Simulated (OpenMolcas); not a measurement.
# SnHClOF2 (SMILES [OH][Sn]([F])([F])[Cl]), step by step

Wanted: a single-point energy (HF/ANO-RCC-MB), then the energy (CASSCF(2,2)/ANO-RCC-VDZP), then the energy along one coordinate (CASPT2(2,2)/ANO-RCC-VDZP), then the energy along one coordinate (SC-NEVPT2(2,2)/ANO-RCC-VDZP), then an energy scan (MC-PDFT[tPBE](2,2)/ANO-RCC-VDZP) of SnHClOF2. 

The results are computed with OpenMolcas 26.06.

## Step 1: Starting point

SnHClOF2: 6 atoms, total charge 0, spin state singlet. As SMILES, `[OH][Sn]([F])([F])[Cl]`. Geometry: relaxed at PBE0-D4/def2-TZVP. This is one conformer, not always the lowest.

Bond lengths: O1–Sn2 1.922 Å, Sn2–F3 1.884 Å, Sn2–F4 1.892 Å, Sn2–Cl5 2.279 Å, O1–H6 0.962 Å. Angles: O1–Sn2–F3 106.5°, O1–Sn2–F4 110.4°, O1–Sn2–Cl5 114.9°, F3–Sn2–F4 106.2°, F3–Sn2–Cl5 110.3°, F4–Sn2–Cl5 108.2°, Sn2–O1–H6 113.6°.

## Step 2: A single-point energy at HF/ANO-RCC-MB (DKH2) (run 1)

geom.xyz

```xyz
6

O     -0.464000     0.283900     1.476300
Sn     0.252400    -0.175700    -0.247500
F      1.982500    -0.856500     0.056700
F     -0.743300    -1.587100    -1.019700
Cl     0.329400     1.540600    -1.744400
H     -1.315000     0.730600     1.432500
```

step1.input

```
* ClF2HOSn Hartree-Fock

&GATEWAY
  Coord
  geom.xyz
  Basis
  ANO-RCC-MB
  Group
  NoSym

&SEWARD

&SCF
  PrOrbitals
  0

&LOCALISATION
  Occupied
  Freeze
  Pipek-Mezey

&LOCALISATION
  FileOrb
  $Project.LocOrb
  Virtual
  Pipek-Mezey
```

Launch:

```bash
$ export MOLCAS_MEM=1860
$ pymolcas step1.input > step1.log
```

Log:

```text
--- Start Module: gateway ---
[...]
--- Stop Module: gateway /rc=_RC_ALL_IS_WELL_ ---
[...]
      Basis functions           52
[...]
       Convergence after  10 Iterations
[...]
::    Total SCF energy                              -6907.8171412098
[...]
      Total spin, S                                     0.0000000000
[...]
      Total electronic charge=   94.000000
      Total            charge=   -0.000000
[...]
      Dipole Moment (debye):
      Origin of the operator (angstrom)=    0.2696   -0.0397   -0.3998
                   X= -1.8915E+00               Y=  1.2378E+00               Z=  8.1238E-01           Total=  2.4020E+00
      Quadrupole Moment (debye*angstrom):
[...]
--- Start Module: localisation ---
[...]
--- Stop Module: localisation /rc=_RC_ALL_IS_WELL_ ---
--- Start Module: localisation ---
[...]
--- Stop Module: localisation /rc=_RC_ALL_IS_WELL_ ---
[...]
```

It took 7.2 s on 1 thread of Arm Neoverse V1, shared host; peak memory 0.42 GiB.

## Step 3: A single-point energy at CASSCF(2,2)/ANO-RCC-VDZP (DKH2, RICD fitting) (run 2)

geom.xyz is that of step 2.

step2.input

```
>>> EXPORT MOLCAS_PRINT=2
&GATEWAY
Coord=geom.xyz
Basis=ANO-RCC-MB
Group=NoSym
&SEWARD
&RASSCF
FileOrb=$CurrDir/step1.LocOrb
Alter=2
1 43 47
1 48 51
Spin=1
Nactel=2 0 0
Inactive=46
Ras2=2
OrbListing=Nothing
>>> COPY $Project.RunFile RUNFIL1
>>> COPY $Project.RasOrb INPORB
&GATEWAY
Coord=geom.xyz
Basis=ANO-RCC-VDZP
Group=NoSym
RICD
&SEWARD
>>> COPY $Project.RunFile RUNFIL2
&EXPBAS
&RASSCF
FileOrb=$Project.ExpOrb
Spin=1
Nactel=2 0 0
Inactive=46
Ras2=2
OrbListing=Nothing
```

Launch:

```bash
$ export MOLCAS_MEM=1860
$ pymolcas step2.input > step2.log
```

Log:

```text
--- Start Module: gateway ---
[...]
      Basis functions           52
[...]
      Number of active orbitals                  2
[...]
      Spin quantum number                      0.0
[...]
      Active orbitals                            2
[...]
      Number of CSFs                             3
[...]
      Number of root(s) required                 1
[...]
      Convergence after 15 iterations
[...]
      printout of CI-coefficients larger than  0.05 for root  1
      energy=   -6907.833135
      conf/sym  11     Coeff  Weight
             1  20   0.99116 0.98240
             3  02  -0.13267 0.01760
      Natural orbitals and occupation numbers for root  1
      sym 1:   1.964795   0.035205
      ************************************************************************************************************************
      *                                                    Final results                                                     *
[...]
::    RASSCF root number  1 Total energy:  -6907.83313453
[...]
      Basis functions          108
[...]
      Convergence after 23 iterations
[...]
      Natural orbitals and occupation numbers for root  1
      sym 1:   1.970844   0.029156
      ************************************************************************************************************************
      *                                                    Final results                                                     *
[...]
::    RASSCF root number  1 Total energy:  -6908.15587698
[...]
      Total electronic charge=   94.000000
      Total            charge=   -0.000000
[...]
      Dipole Moment (debye):
      Origin of the operator (angstrom)=    0.2696   -0.0397   -0.3998
                   X= -2.0287E+00               Y=  2.4569E+00               Z=  4.8522E-01           Total=  3.2229E+00
      Quadrupole Moment (debye*angstrom):
[...]
```

Run time: 33 s. Hardware: 1 thread of Arm Neoverse V1, shared host; peak memory 0.42 GiB.

## Step 4: An energy scan at CASPT2(2,2)/ANO-RCC-VDZP (DKH2, RICD fitting, ipea shift 0.25 Eh, pt2 variant SS) (run 3)

step3.input

```
>>> COPY $CurrDir/step2.RasOrb $Project.RasOrb
>>> ForEach K in (1, 2, 3, 4, 5, 6, 7, 8, 9)
&GATEWAY
Coord=$CurrDir/point$K.xyz
Basis=ANO-RCC-VDZP
Group=NoSym
RICD
&SEWARD
&RASSCF
FileOrb=$Project.RasOrb
Spin=1
Nactel=2 0 0
Inactive=46
Ras2=2
OrbListing=Nothing
&CASPT2
Imaginary=0.2
Frozen=26
>>> EndDo
```

Launch:

```bash
$ export MOLCAS_MEM=1860
$ pymolcas step3.input > step3.log
```

Log:

```text
[...]
      Basis functions          108
[...]
      Number of active orbitals                  2
[...]
      Spin quantum number                      0.0
[...]
      Active orbitals                            2
[...]
      Number of CSFs                             3
[...]
      Number of root(s) required                 1
[...]
      Convergence after 15 iterations
[...]
      printout of CI-coefficients larger than  0.05 for root  1
      energy=   -6908.127958
      conf/sym  11     Coeff  Weight
             1  20   0.99553 0.99108
             3  02  -0.09446 0.00892
      Natural orbitals and occupation numbers for root  1
      sym 1:   1.982154   0.017846
      ************************************************************************************************************************
      *                                                    Final results                                                     *
[...]
::    RASSCF root number  1 Total energy:  -6908.12795755
[...]
::    CASPT2 Root  1     Total energy:  -6909.24390534
[...]
      Convergence after 17 iterations
[...]
      Natural orbitals and occupation numbers for root  1
      sym 1:   1.970883   0.029117
      ************************************************************************************************************************
      *                                                    Final results                                                     *
[...]
      Convergence after 13 iterations
[...]
      Convergence after 11 iterations
[...]
      Convergence after  8 iterations
[...]
::    RASSCF root number  1 Total energy:  -6908.05084832
[...]
::    CASPT2 Root  1     Total energy:  -6909.13554216
[...]
      Convergence after  9 iterations
[...]
::    RASSCF root number  1 Total energy:  -6908.05020807
[...]
      Reference weight:           0.77555
[...]
::    CASPT2 Root  1     Total energy:  -6909.13374619
[...]
```

Wall time 3.5 min (1 thread of Arm Neoverse V1, shared host); peak memory 0.37 GiB.

The scan, from its lowest point:

| Sn2–O1 (Å) | energy (kJ/mol) |
| --- | --- |
| 1.730 | 69.7 |
| 1.922 | 0.0 |
| 2.115 | 30.4 |
| 2.403 | 128.2 |
| 2.788 | 243.6 |
| 3.268 | 316.2 |
| 3.845 | 344.2 |
| 4.614 | 354.2 |
| 5.767 | 358.9 |

## Step 5: The energy along one coordinate at SC-NEVPT2(2,2)/ANO-RCC-VDZP (DKH2, RICD fitting, pt2 variant SC-NEVPT2) (run 4)

step4.input

```
>>> COPY $CurrDir/step2.RasOrb $Project.RasOrb
>>> ForEach K in (1, 2, 3, 4, 5, 6, 7, 8, 9)

&GATEWAY
  Coord = $CurrDir/point$K.xyz
  Basis = ANO-RCC-VDZP
  Group = NoSym
  RICD

&SEWARD

&RASSCF
  FileOrb = $Project.RasOrb
  Spin = 1
  Nactel = 2 0 0
  Inactive = 46
  Ras2 = 2
  OrbListing = Nothing

&CASPT2
  SC-NEVPT2
  Frozen = 26
>>> EndDo
```

Launch:

```bash
$ export MOLCAS_MEM=1860
$ pymolcas step4.input > step4.log
```

Log:

```text
--- Start Module: gateway ---
[...]
      Basis functions          108
[...]
      Number of active orbitals                  2
[...]
      Spin quantum number                      0.0
[...]
      Active orbitals                            2
[...]
      Number of CSFs                             3
[...]
      Number of root(s) required                 1
[...]
      Convergence after 15 iterations
[...]
      printout of CI-coefficients larger than  0.05 for root  1
      energy=   -6908.127958
      conf/sym  11     Coeff  Weight
             1  20   0.99553 0.99108
             3  02  -0.09446 0.00892
      Natural orbitals and occupation numbers for root  1
      sym 1:   1.982154   0.017846
      ************************************************************************************************************************
      *                                                    Final results                                                     *
[...]
::    RASSCF root number  1 Total energy:  -6908.12795755
[...]
::    SC-NEVPT2 Root  1     Total energy:  -6909.23802200
[...]
      Convergence after 17 iterations
[...]
      Natural orbitals and occupation numbers for root  1
      sym 1:   1.970883   0.029117
      ************************************************************************************************************************
      *                                                    Final results                                                     *
[...]
      Convergence after 13 iterations
[...]
      Convergence after 11 iterations
[...]
      Convergence after  8 iterations
[...]
::    RASSCF root number  1 Total energy:  -6908.05084832
[...]
::    SC-NEVPT2 Root  1     Total energy:  -6909.13081962
[...]
      Convergence after  9 iterations
[...]
::    RASSCF root number  1 Total energy:  -6908.05020807
[...]
::    SC-NEVPT2 Root  1     Total energy:  -6909.12921293
[...]
```

Run time: 3.4 min. Hardware: 1 thread of Arm Neoverse V1, shared host; peak memory 0.37 GiB.

The scan, from its lowest point:

| Sn2–O1 (Å) | energy (kJ/mol) |
| --- | --- |
| 1.730 | 76.1 |
| 1.922 | 0.0 |
| 2.115 | 25.1 |
| 2.403 | 123.7 |
| 2.788 | 246.5 |
| 3.268 | 321.0 |
| 3.845 | 348.1 |
| 4.614 | 357.5 |
| 5.767 | 361.7 |

## Step 6: An energy scan at MC-PDFT[tPBE](2,2)/ANO-RCC-VDZP (DKH2, RICD fitting) (run 5)

step5.inp

```
* ClF2HOSn MC-PDFT
>>> COPY $CurrDir/step2.RasOrb $Project.RasOrb
>>> ForEach K in (1, 2, 3, 4, 5, 6, 7, 8, 9)

&GATEWAY
  Coord
  $CurrDir/point$K.xyz
  Basis
  ANO-RCC-VDZP
  Group
  NoSym
  RICD

&SEWARD

&RASSCF
  FileOrb
  $Project.RasOrb
  Spin
  1
  Nactel
  2 0 0
  Inactive
  46
  Ras2
  2
  OrbListing
  Nothing

&MCPDFT
  KSDFT
  T:PBE
>>> EndDo
```

Launch:

```bash
$ export MOLCAS_MEM=1860
$ pymolcas step5.inp > step5.log
```

Log:

```text
--- Start Module: gateway ---
[...]
      Basis functions          108
[...]
      Number of active orbitals                  2
[...]
      Spin quantum number                      0.0
[...]
      Active orbitals                            2
[...]
      Number of CSFs                             3
[...]
      Number of root(s) required                 1
[...]
      Convergence after 15 iterations
[...]
      printout of CI-coefficients larger than  0.05 for root  1
      energy=   -6908.127958
      conf/sym  11     Coeff  Weight
             1  20   0.99553 0.99108
             3  02  -0.09446 0.00892
      Natural orbitals and occupation numbers for root  1
      sym 1:   1.982154   0.017846
      ************************************************************************************************************************
      *                                                    Final results                                                     *
[...]
::    RASSCF root number  1 Total energy:  -6908.12795755
[...]
::    MCPDFT root number  1 Total energy:  -6911.89286018
[...]
      Convergence after 17 iterations
[...]
      Natural orbitals and occupation numbers for root  1
      sym 1:   1.970883   0.029117
      ************************************************************************************************************************
      *                                                    Final results                                                     *
[...]
      Convergence after 13 iterations
[...]
      Convergence after 11 iterations
[...]
      Convergence after  8 iterations
[...]
::    RASSCF root number  1 Total energy:  -6908.05084832
[...]
::    MCPDFT root number  1 Total energy:  -6911.78496330
[...]
      Convergence after  9 iterations
[...]
::    RASSCF root number  1 Total energy:  -6908.05020807
[...]
::    MCPDFT root number  1 Total energy:  -6911.78442838
[...]
```

It took 3.5 min on 1 thread of Arm Neoverse V1, shared host; peak memory 0.37 GiB.

The scan, from its lowest point:

| Sn2–O1 (Å) | energy (kJ/mol) |
| --- | --- |
| 1.730 | 73.3 |
| 1.922 | 0.0 |
| 2.115 | 24.7 |
| 2.403 | 117.2 |
| 2.788 | 239.4 |
| 3.268 | 321.3 |
| 3.845 | 350.1 |
| 4.614 | 356.6 |
| 5.767 | 358.0 |

## Step 7: Results

```
                                                         quantity           value
                               run 1, HF/ANO-RCC-MB: total energy  -6907.81714 Eh
                              run 1, HF/ANO-RCC-MB: dipole moment          2.40 D
                                run 1, HF/ANO-RCC-MB: HOMO energy       -13.72 eV
                                run 1, HF/ANO-RCC-MB: LUMO energy         0.43 eV
                              run 1, HF/ANO-RCC-MB: HOMO–LUMO gap        14.15 eV
                    run 2, CASSCF(2,2)/ANO-RCC-VDZP: total energy  -6908.15588 Eh
  run 2, CASSCF(2,2)/ANO-RCC-VDZP: dipole moment (CASSCF density)          3.22 D
       run 3, CASPT2(2,2)/ANO-RCC-VDZP: lowest energy of the scan  -6909.27045 Eh
    run 4, SC-NEVPT2(2,2)/ANO-RCC-VDZP: lowest energy of the scan  -6909.26699 Eh
run 5, MC-PDFT[tPBE](2,2)/ANO-RCC-VDZP: lowest energy of the scan  -6911.92080 Eh
```

What this shows: Mulliken charges (run 1, HF/ANO-RCC-MB) run from -0.82 on O1 to +2.11 on Sn2.
